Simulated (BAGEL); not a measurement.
# One shape, several levels: KLi (SMILES [Li][K])

Aim: a comparison of 6 runs (HF/STO-3G, HF/3-21G, HF/def2-SVP, B3LYP/6-31G*, RI-MP2/def2-SVP, RI-MP2/pcseg-2) of KLi. 

The results are computed with BAGEL 1.2.2.

7 further runs of the same task are left out: 2 that didn't finish, 5 set aside as unsound or not needed.

## (1) The system as given

KLi: 2 atoms, total charge 0, spin state singlet. As SMILES, `[Li][K]`. Geometry: the measured bond length.

Bond lengths: Li1–K2 3.270 Å.

## (2) A single-point energy at HF/STO-3G (run 1)

File calc.json:

```json
{ "bagel" : [

{
  "title" : "molecule",
  "basis" : "sto-3g",
  "df_basis" : "qzvpp-jkfit",
  "angstrom" : false,
  "geometry" : [
    { "atom" : "Li", "xyz" : [  0.00000000,  0.00000000,  0.00000000 ] },
    { "atom" : "K", "xyz" : [  0.00000000,  0.00000000,  6.17940443 ] }
  ]
},
{
  "title" : "hf",
  "df" : false
},
{
  "title" : "print",
  "file" : "orbitals.molden",
  "orbitals" : true
}

]}
```

Started as:

```bash
BAGEL_NUM_THREADS=1 BAGEL calc.json > calc.out
```

Output:

```text
* using 1 threads per process

  ===============================================================
  ===============================================================

  *** Geometry ***

  { "atom" : "Li", "xyz" : [      0.000000,      0.000000,      0.000000 ] },
  { "atom" : "K", "xyz" : [      0.000000,      0.000000,      6.179404 ] },

  Number of auxiliary basis functions:      211

  Since a DF basis is specified, we compute 2- and 3-index integrals:
    o Being stored without compression. Storage requirement is 0.001 GB

  Number of basis functions:       18
  Number of electrons      :       22

    * METHOD: MOLECULE                             0.05

  *** RHF ***

  === Nuclear Repulsion ===
     9.2241899111

      * DIIS with orbital gradients will be used.

  === RHF iteration (sto-3g) ===
      0       -600.40152285          0.01379826           0.02
      1       -600.42296151          0.00252368           0.02
      2       -600.42428350          0.00068041           0.02
      3       -600.42443889          0.00014594           0.02
      4       -600.42444637          0.00000635           0.02
      5       -600.42444638          0.00000082           0.02
      6       -600.42444638          0.00000011           0.02
      7       -600.42444638          0.00000001           0.02
    * SCF iteration converged.

    * Permanent dipole moment:
           (    0.000000,     0.000000,    -2.471444) a.u.

    * METHOD: HF                                   0.25

    * METHOD: PRINT                                0.00

  ===============================================================
```

Wall time 1.4 s (1 thread of Intel Xeon Platinum 8488C (Sapphire Rapids), shared host); peak memory 0.17 GiB.

## (3) A single-point energy at HF/3-21G (run 2)

File calc.json:

```json
{ "bagel": [

{
  "title": "molecule",
  "basis": "3-21g.json",
  "df_basis": "qzvpp-jkfit",
  "angstrom": true,
  "geometry": [
    { "atom": "Li", "xyz": [    0.000000,    0.000000,    0.000000 ] },
    { "atom": "K", "xyz": [    0.000000,    0.000000,    3.270000 ] }
  ]
},
{
  "title": "hf",
  "charge": 0,
  "df": false
},
{
  "title": "print",
  "file": "orbitals.molden",
  "orbitals": true
}

]}
```

The basis set 3-21G is read from a file made from the Basis Set Exchange's data (not shown).

Started as:

```bash
BAGEL_NUM_THREADS=1 BAGEL calc.json > calc.out
```

Output:

```text
* using 1 threads per process

  ===============================================================
  ===============================================================

  *** Geometry ***

  { "atom" : "Li", "xyz" : [      0.000000,      0.000000,      0.000000 ] },
  { "atom" : "K", "xyz" : [      0.000000,      0.000000,      6.179404 ] },

  Number of auxiliary basis functions:      211

  Since a DF basis is specified, we compute 2- and 3-index integrals:
    o Being stored without compression. Storage requirement is 0.001 GB

  Number of basis functions:       26
  Number of electrons      :       22

    * METHOD: MOLECULE                             0.03

  *** RHF ***

  === Nuclear Repulsion ===
     9.2241899108

      * DIIS with orbital gradients will be used.

  === RHF iteration (3-21g.json) ===
      0       -603.34958867          0.01756395           0.01
      1       -603.53005614          0.00171934           0.01
      2       -603.53200199          0.00053822           0.01
      3       -603.53218437          0.00012968           0.01
      4       -603.53219334          0.00001454           0.01
      5       -603.53219346          0.00000357           0.01
      6       -603.53219347          0.00000049           0.01
      7       -603.53219347          0.00000009           0.01
      8       -603.53219347          0.00000002           0.01
      9       -603.53219347          0.00000000           0.01
    * SCF iteration converged.

    * Permanent dipole moment:
           (   -0.000000,    -0.000000,    -1.590977) a.u.

    * METHOD: HF                                   0.17

    * METHOD: PRINT                                0.00

  ===============================================================
```

Run time: 1.8 s. Hardware: 1 thread of Intel Xeon Platinum 8488C (Sapphire Rapids), shared host; peak memory 0.17 GiB.

Runs 3 to 5 aren't shown in full; the table further down has their settings and results.

## (4) Energy and gradient at RI-MP2/pcseg-2 (density fitting with qzvpp-jkfit) (run 6)

File input.json:

```json
{ "bagel": [

{
  "title": "molecule",
  "basis": "pcseg-2.json",
  "df_basis": "qzvpp-jkfit",
  "geometry": [
    { "atom": "Li", "xyz": [  0.00000000,  0.00000000,  0.00000000 ] },
    { "atom": "K", "xyz": [  0.00000000,  0.00000000,  6.17940443 ] }
  ]
},
{
  "title": "force",
  "method": [
    {
      "title": "mp2",
      "ncore": 5
    }
  ]
}

]}
```

The basis set pcseg-2 is read from a file made from the Basis Set Exchange's data (not shown).

Started as:

```bash
BAGEL_NUM_THREADS=1 BAGEL input.json > input.out
```

Output:

```text
* using 1 threads per process

  ===============================================================
  ===============================================================

  *** Geometry ***

  { "atom" : "Li", "xyz" : [      0.000000,      0.000000,      0.000000 ] },
  { "atom" : "K", "xyz" : [      0.000000,      0.000000,      6.179404 ] },

  Number of auxiliary basis functions:      211

  Since a DF basis is specified, we compute 2- and 3-index integrals:
    o Being stored without compression. Storage requirement is 0.004 GB

  Number of basis functions:       48
  Number of electrons      :       22

    * METHOD: MOLECULE                             0.07

  The gradients will be computed analytically.

  *** RHF ***

  === Nuclear Repulsion ===
     9.2241899111

      * DIIS with orbital gradients will be used.

  === RHF iteration (pcseg-2.json) ===
      0       -606.57607750          0.00299157           0.01
      1       -606.57956859          0.00082579           0.01
      2       -606.57999733          0.00035317           0.01
      3       -606.58008701          0.00003800           0.01
      4       -606.58008823          0.00000777           0.01
      5       -606.58008833          0.00000190           0.01
      6       -606.58008834          0.00000052           0.01
      7       -606.58008834          0.00000012           0.01
      8       -606.58008834          0.00000003           0.01
      9       -606.58008834          0.00000001           0.01
    * SCF iteration converged.

    * Permanent dipole moment:
           (   -0.000000,     0.000000,    -1.611713) a.u.

  === DF-MP2 calculation ===

    * freezing 5 orbitals

      MP2 correlation energy:   -0.1811023824

    * Permanent dipole moment: MP2 unrelaxed
           (   -0.000000,     0.000000,    -1.588832) a.u.

  === Z-vector iteration ===

      0     0.00014977720211           0.00
      1     0.00003440134712           0.00
      2     0.00000715975528           0.00
      3     0.00000145837139           0.00
      4     0.00000041393744           0.00
      5     0.00000005973028           0.00
      6     0.00000000954312           0.00

    * Permanent dipole moment: MP2 relaxed
           (   -0.000000,     0.000000,    -1.083987) a.u.

  * Nuclear energy gradient

    o Atom   0
        x          0.0000000000
        y         -0.0000000000
        z          0.0014955109
    o Atom   1
        x         -0.0000000000
        y          0.0000000000
        z         -0.0014955110

    * METHOD: FORCE                                0.64

  ===============================================================
```

Run time: 2.1 s. Hardware: 1 thread of Intel Xeon Platinum 8488C (Sapphire Rapids), shared host; peak memory 0.17 GiB.

## (5) Overview of the runs

```csv
run,level,integral approximation,Cartesian functions,energy (Eh),dipole moment (D),wall time
1,HF/STO-3G,none,no,-600.424446,6.28,1.4 s
2,HF/3-21G,none,no,-603.532193,4.04,1.8 s
3,HF/def2-SVP,none,no,-606.500777,3.94,1.9 s
4,"B3LYP/6-31G* (density fitting with qzvpp-jkfit, Cartesian functions)",qzvpp-jkfit,yes,-607.406643,2.62,3.3 s
5,RI-MP2/def2-SVP (density fitting with qzvpp-jkfit),qzvpp-jkfit,no,-606.565891,3.25,1.6 s
6,RI-MP2/pcseg-2 (density fitting with qzvpp-jkfit),qzvpp-jkfit,no,-606.761191,2.76,2.1 s
```

## (6) Results

| quantity | value |
| --- | --- |
| run 6: total energy | -606.76119 Eh |
| run 6: dipole moment (of the density that the program reports) | 2.76 D |
| run 6: correlation energy (5 core orbitals frozen) | -181.1 mEh |
| run 6: largest force on an atom | 0.077 eV/Å |

**Reading.** The dipole moment (its size) runs from 2.62 D (B3LYP/6-31G*) to 6.28 D (HF/STO-3G). The two ends differ in method and basis. Over runs 1, 2, 3 the HOMO–LUMO gap runs from 4.15 eV (HF/3-21G) to 6.17 eV (HF/STO-3G). In run 1 the basis is minimal, so the values are rough. All runs together took 12 s, the longest 3.3 s.
